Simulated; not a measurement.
# C2H6InN: an energy map over angle H6–N1–C2 and angle H7–C2–C3, part 2 of 2

Aim: map the energy of C₂H₆InN, SMILES NC=[CH][InH2] over two coordinates, and find its wells, ridges and stiffness.

RHF/def2-TZVP. Earlier steps stand in the parts before.

### 4 Point angle H6–N1–C2 = 117.5°, angle H7–C2–C3 = 119.8°

Contents of input.yaml:

```yaml
crystal:
  periodic: [false, false, false]
  atoms:
    - { symbol: "N", position_ang: [1.582533, 0.600602, -0.231288] }
    - { symbol: C, position_ang: [1.026113, -0.488488, 0.396138] }
    - { symbol: C, position_ang: [-0.267357, -0.778745, 0.548589] }
    - { symbol: In, position_ang: [-1.935049, 0.311089, -0.208315] }
    - { symbol: H, position_ang: [2.506865, 0.488306, -0.573752] }
    - { symbol: H, position_ang: [0.996325, 1.133629, -0.831314] }
    - { symbol: H, position_ang: [1.775131, -1.12945, 0.835657] }
    - { symbol: H, position_ang: [-0.457108, -1.661287, 1.134954] }
    - { symbol: H, position_ang: [-3.558669, -0.163363, 0.179972] }
    - { symbol: H, position_ang: [-1.669103, 1.687424, -1.250443] }
basis:
  gaussian: { orbitals: def2-TZVP }
hamiltonian:
  xc: hf
output:
  forces: true
```

The run is started by

```console
$ dft run input.yaml --threads 1 --pin off --max-ram 2560MiB --backend cpu --events-out ev --progress --plain --runs-dir out
```

The program printed:

```text
Warning: RAYON_NUM_THREADS=1 ignored (pool sized by the plan → 1); use --threads N
Engine: dft, aarch64-unknown-linux-gnu
Functional definition: HF
  exchange = exact_x
  correlation = 0
1456 factors; their error is unknown
mean field evaluation 1: about -8782.1113 eV, gradient 3.8e1 eV
mean field evaluation 2: about -8785.0552 eV, gradient 1.9e1 eV
mean field evaluation 4: about -8785.8962 eV, gradient 7.8e-1 eV
mean field evaluation 8: about -8786.1407 eV, gradient 8.6e-1 eV
mean field evaluation 16: about -8782.3721 eV, gradient 3.8e1 eV
mean field -8786.14151083 eV, -322.8847450626 hartree, gradient 1.9e-5 eV, S^2 0.000000; 0 other end points of the search recorded, 0 dependent functions left out
the calculation of the forces begins
reference -8786.14151083 eV, -322.8847450626 hartree; 23, 23 occupied and 156, 156 virtual orbitals, 1456 factors
Total energy: -8786.14151083 eV, -322.8847450626 hartree
Atom 0 at     1.582533     0.600602    -0.231288 Å, force    -0.000295     0.000313     0.000581 eV/Å
Atom 1 at     1.026113    -0.488488     0.396138 Å, force    -0.003121    -0.001522    -0.000078 eV/Å
Atom 2 at    -0.267357    -0.778745     0.548589 Å, force    -0.000672     0.000456    -0.000504 eV/Å
Atom 3 at    -1.935049     0.311089    -0.208315 Å, force    -0.000526     0.000666    -0.001104 eV/Å
Atom 4 at     2.506865     0.488306    -0.573752 Å, force     0.000861    -0.000293     0.000217 eV/Å
Atom 5 at     0.996325     1.133629    -0.831314 Å, force     0.000406    -0.001360     0.001225 eV/Å
Atom 6 at     1.775131    -1.129450     0.835657 Å, force     0.002834     0.001647    -0.001581 eV/Å
Atom 7 at    -0.457108    -1.661287     1.134954 Å, force     0.000459     0.000141     0.000949 eV/Å
Atom 8 at    -3.558669    -0.163363     0.179972 Å, force     0.000072    -0.000113     0.000253 eV/Å
Atom 9 at    -1.669103     1.687424    -1.250443 Å, force    -0.000017     0.000065     0.000042 eV/Å
Dipole moment:     0.412681    -0.054297    -0.154639 e Å
```

Run time: 5.8 s. Hardware: 1 thread of Arm Neoverse V2, shared host; peak memory 0.4 GiB.

Energy on the map's scale: 0 kJ/mol.

### 5 Grid point angle H6–N1–C2 = 117.5°, angle H7–C2–C3 = 149.8°

input.yaml, as its differences from that of step 4:

```diff
@@ -9,3 +9,3 @@
     - { symbol: H, position_ang: [0.996325, 1.133629, -0.831314] }
-    - { symbol: H, position_ang: [1.775131, -1.12945, 0.835657] }
+    - { symbol: H, position_ang: [2.063158, -0.724753, 0.579861] }
     - { symbol: H, position_ang: [-0.457108, -1.661287, 1.134954] }
```

The run is started by

```console
$ dft run input.yaml --threads 1 --pin off --max-ram 2560MiB --backend cpu --events-out ev --progress --plain --runs-dir out
```

The program printed:

```text
Warning: RAYON_NUM_THREADS=1 ignored (pool sized by the plan → 1); use --threads N
[... 4 set-up lines as earlier in the session ...]
1456 factors; their error is unknown
mean field evaluation 1: about -8780.7777 eV, gradient 3.8e1 eV
mean field evaluation 2: about -8783.7469 eV, gradient 1.9e1 eV
mean field evaluation 4: about -8784.6006 eV, gradient 7.1e-1 eV
mean field evaluation 8: about -8784.8463 eV, gradient 8.6e-1 eV
mean field evaluation 16: about -8781.0396 eV, gradient 3.8e1 eV
mean field -8784.84714240 eV, -322.8371779000 hartree, gradient 1.8e-5 eV, S^2 0.000000; 0 other end points of the search recorded, 0 dependent functions left out
the calculation of the forces begins
reference -8784.84714240 eV, -322.8371779000 hartree; 23, 23 occupied and 156, 156 virtual orbitals, 1456 factors
Total energy: -8784.84714240 eV, -322.8371779000 hartree
Atom 0 at     1.582533     0.600602    -0.231288 Å, force    -1.795225     2.299471    -1.580736 eV/Å
Atom 1 at     1.026113    -0.488488     0.396138 Å, force     1.983416     1.956687    -1.236370 eV/Å
Atom 2 at    -0.267357    -0.778745     0.548589 Å, force     0.769428    -0.746905     0.530445 eV/Å
Atom 3 at    -1.935049     0.311089    -0.208315 Å, force     0.062147     0.048339    -0.030124 eV/Å
Atom 4 at     2.506865     0.488306    -0.573752 Å, force    -0.094346     0.096598    -0.105989 eV/Å
Atom 5 at     0.996325     1.133629    -0.831314 Å, force     0.107353     0.419451    -0.197108 eV/Å
Atom 6 at     2.063158    -0.724753     0.579861 Å, force    -0.982570    -3.996256     2.575160 eV/Å
Atom 7 at    -0.457108    -1.661287     1.134954 Å, force    -0.085293    -0.039904     0.020066 eV/Å
Atom 8 at    -3.558669    -0.163363     0.179972 Å, force     0.040896    -0.019656     0.012583 eV/Å
Atom 9 at    -1.669103     1.687424    -1.250443 Å, force    -0.005807    -0.017823     0.012074 eV/Å
Dipole moment:     0.386876    -0.005855    -0.183257 e Å
```

Run time: 5.8 s. Hardware: 1 thread of Arm Neoverse V2, shared host; peak memory 0.4 GiB.

Energy on the map's scale: 125 kJ/mol.

### 6 Point angle H6–N1–C2 = 142.5°, angle H7–C2–C3 = 94.8°

input.yaml, as its differences from that of step 5:

```diff
@@ -8,4 +8,4 @@
     - { symbol: H, position_ang: [2.506865, 0.488306, -0.573752] }
-    - { symbol: H, position_ang: [0.996325, 1.133629, -0.831314] }
-    - { symbol: H, position_ang: [2.063158, -0.724753, 0.579861] }
+    - { symbol: H, position_ang: [1.371902, 1.341615, -0.859239] }
+    - { symbol: H, position_ang: [1.376683, -1.338879, 0.960915] }
     - { symbol: H, position_ang: [-0.457108, -1.661287, 1.134954] }
```

The run is started by

```console
$ dft run input.yaml --threads 1 --pin off --max-ram 2560MiB --backend cpu --events-out ev --progress --plain --runs-dir out
```

The program printed:

```text
Warning: RAYON_NUM_THREADS=1 ignored (pool sized by the plan → 1); use --threads N
[... 4 set-up lines as earlier in the session ...]
1456 factors; their error is unknown
mean field evaluation 1: about -8780.5656 eV, gradient 3.8e1 eV
mean field evaluation 2: about -8783.4980 eV, gradient 1.9e1 eV
mean field evaluation 4: about -8784.3952 eV, gradient 8.0e-1 eV
mean field evaluation 8: about -8784.6441 eV, gradient 8.7e-1 eV
mean field evaluation 16: about -8780.8311 eV, gradient 3.8e1 eV
mean field -8784.64489425 eV, -322.8297454176 hartree, gradient 1.9e-5 eV, S^2 0.000000; 0 other end points of the search recorded, 0 dependent functions left out
the calculation of the forces begins
reference -8784.64489425 eV, -322.8297454176 hartree; 23, 23 occupied and 156, 156 virtual orbitals, 1456 factors
Total energy: -8784.64489425 eV, -322.8297454176 hartree
Atom 0 at     1.582533     0.600602    -0.231288 Å, force     3.782458    -0.394933    -0.083686 eV/Å
Atom 1 at     1.026113    -0.488488     0.396138 Å, force    -3.450403    -0.369076    -0.075855 eV/Å
Atom 2 at    -0.267357    -0.778745     0.548589 Å, force    -1.334059     0.932066    -0.575312 eV/Å
Atom 3 at    -1.935049     0.311089    -0.208315 Å, force    -0.035044     0.065791    -0.052591 eV/Å
Atom 4 at     2.506865     0.488306    -0.573752 Å, force     0.754025    -0.988544     0.926395 eV/Å
Atom 5 at     1.371902     1.341615    -0.859239 Å, force    -2.889283    -0.348656     0.479021 eV/Å
Atom 6 at     1.376683    -1.338879     0.960915 Å, force     3.347562     1.064633    -0.590739 eV/Å
Atom 7 at    -0.457108    -1.661287     1.134954 Å, force    -0.076724     0.019342    -0.020589 eV/Å
Atom 8 at    -3.558669    -0.163363     0.179972 Å, force    -0.065405     0.005516    -0.005806 eV/Å
Atom 9 at    -1.669103     1.687424    -1.250443 Å, force    -0.033129     0.013863    -0.000838 eV/Å
Dipole moment:     0.489609    -0.010543    -0.150238 e Å
```

Run time: 5.7 s. Hardware: 1 thread of Arm Neoverse V2, shared host; peak memory 0.4 GiB.

Energy on the map's scale: 144 kJ/mol.

### 7 All points together

225 points were computed. Energies in kJ/mol, from the relaxed molecule at the same level:

```
angle H7–C2–C3 (°) ↓, angle H6–N1–C2 (°) →  82.5  87.5  92.5  97.5  102.5  107.5  112.5  117.5  122.5  127.5  132.5  137.5  142.5  147.5  152.5
                                     154.8   333   294   260   232    209    191    180    173    172    176    185    199    218    241    268
                                     149.8   281   242   209   181    159    142    131    125    124    129    138    153    172    195    222
                                     144.8   237   199   166   139    117    101     90     85     85     90    100    115    134    157    185
                                     139.8   201   163   131   104     84     68     58     54     54     60     70     85    104    128    155
                                     134.8   173   136   104    78     58     43     34     30     31     37     47     63     82    106    134
                                     129.8   152   115    84    59     39     25     17     13     14     21     32     48     68     91    119
                                     124.8   138   102    72    47     28     14      6      3      5     12     24     39     60     84    111
                                     119.8   131    96    66    42     23     10      3      0      2     10     22     38     58     82    110
                                     114.8   131    96    66    43     25     12      5      3      6     14     26     43     63     88    115
                                     109.8   137   102    73    50     33     21     14     13     16     24     37     53     74     99    127
                                     104.8   149   115    87    64     47     36     29     28     32     40     53     71     92    116    144
                                      99.8   168   135   107    85     68     57     51     50     54     63     76     94    115    140    168
                                      94.8   194   161   133   111     95     84     79     78     83     92    105    123    144    170    198
                                      89.8   226   193   166   144    128    118    112    112    117    126    140    158    180    205    234
                                      84.8   265   232   205   183    167    157    152    152    157    167    181    199    221    246    275
```

The largest force on an atom (eV/Å) at each point:

| angle H7–C2–C3 (°) ↓, angle H6–N1–C2 (°) → | 82.5 | 87.5 | 92.5 | 97.5 | 102.5 | 107.5 | 112.5 | 117.5 | 122.5 | 127.5 | 132.5 | 137.5 | 142.5 | 147.5 | 152.5 |
| --- | --- | --- | --- | --- | --- | --- | --- | --- | --- | --- | --- | --- | --- | --- | --- |
| 154.8 | 6.2 | 6.2 | 6.2 | 6.1 | 6.0 | 6.0 | 5.9 | 5.8 | 5.8 | 5.7 | 5.7 | 5.6 | 5.6 | 5.5 | 5.5 |
| 149.8 | 5.3 | 5.3 | 5.2 | 5.1 | 5.1 | 5.0 | 4.9 | 4.9 | 4.8 | 4.7 | 4.7 | 4.6 | 4.6 | 4.7 | 5.0 |
| 144.8 | 5.0 | 4.4 | 4.3 | 4.2 | 4.1 | 4.1 | 4.0 | 3.9 | 3.9 | 3.8 | 3.8 | 3.7 | 3.9 | 4.2 | 4.6 |
| 139.8 | 5.0 | 4.3 | 3.6 | 3.3 | 3.3 | 3.2 | 3.1 | 3.1 | 3.0 | 2.9 | 2.9 | 3.0 | 3.5 | 3.9 | 4.3 |
| 134.8 | 4.9 | 4.2 | 3.5 | 2.9 | 2.5 | 2.4 | 2.3 | 2.2 | 2.2 | 2.1 | 2.2 | 2.8 | 3.3 | 3.7 | 4.1 |
| 129.8 | 4.8 | 4.1 | 3.4 | 2.7 | 2.2 | 1.7 | 1.5 | 1.5 | 1.4 | 1.5 | 2.0 | 2.6 | 3.2 | 3.6 | 4.0 |
| 124.8 | 4.8 | 4.1 | 3.4 | 2.7 | 2.0 | 1.4 | 0.9 | 0.7 | 0.7 | 1.3 | 2.0 | 2.6 | 3.1 | 3.6 | 4.0 |
| 119.8 | 4.7 | 4.0 | 3.3 | 2.6 | 1.9 | 1.3 | 0.7 | 0.0 | 0.7 | 1.4 | 2.0 | 2.6 | 3.2 | 3.6 | 4.0 |
| 114.8 | 4.7 | 3.9 | 3.2 | 2.6 | 1.9 | 1.3 | 0.7 | 0.7 | 0.9 | 1.5 | 2.1 | 2.7 | 3.3 | 3.7 | 4.1 |
| 109.8 | 4.6 | 3.9 | 3.2 | 2.5 | 1.9 | 1.4 | 1.3 | 1.4 | 1.4 | 1.7 | 2.3 | 2.9 | 3.4 | 3.8 | 4.2 |
| 104.8 | 4.6 | 3.8 | 3.1 | 2.5 | 2.0 | 2.0 | 2.0 | 2.1 | 2.1 | 2.1 | 2.5 | 3.0 | 3.5 | 4.0 | 4.3 |
| 99.8 | 4.5 | 3.8 | 3.1 | 2.7 | 2.6 | 2.7 | 2.7 | 2.7 | 2.8 | 2.8 | 2.8 | 3.2 | 3.7 | 4.1 | 4.4 |
| 94.8 | 4.5 | 3.8 | 3.3 | 3.3 | 3.3 | 3.3 | 3.4 | 3.4 | 3.4 | 3.5 | 3.5 | 3.5 | 3.8 | 4.2 | 4.5 |
| 89.8 | 4.5 | 3.9 | 3.9 | 4.0 | 4.0 | 4.0 | 4.0 | 4.1 | 4.1 | 4.1 | 4.2 | 4.2 | 4.2 | 4.3 | 4.6 |
| 84.8 | 4.6 | 4.6 | 4.6 | 4.6 | 4.7 | 4.7 | 4.7 | 4.7 | 4.7 | 4.7 | 4.8 | 4.8 | 4.8 | 4.8 | 4.9 |

### 8 What came out

This closing draws on all 2 parts.

| quantity | value |
| --- | --- |
| lowest point | angle H6–N1–C2 = 117.5°, angle H7–C2–C3 = 119.8°, 0 kJ/mol |
| highest computed point | angle H6–N1–C2 = 82.5°, angle H7–C2–C3 = 154.8°, 333 kJ/mol above the lowest |
| largest force on an atom (eV/Å) | 0.0 at angle H6–N1–C2 = 117.5°, angle H7–C2–C3 = 119.8° to 6.2 at angle H6–N1–C2 = 82.5°, angle H7–C2–C3 = 154.8°; 0.0 at the lowest point |
| time for the whole task | 24 min on 1 thread, shared host |

In words: The lowest computed point is at angle H6–N1–C2 = 117.5°, angle H7–C2–C3 = 119.8°, 0 kJ/mol from the relaxed molecule at the same level. The grid shows no well of another kind. The highest computed point, angle H6–N1–C2 = 82.5°, angle H7–C2–C3 = 154.8°, lies 333 kJ/mol above the lowest. Round the minimum the two coordinates are nearly uncoupled.
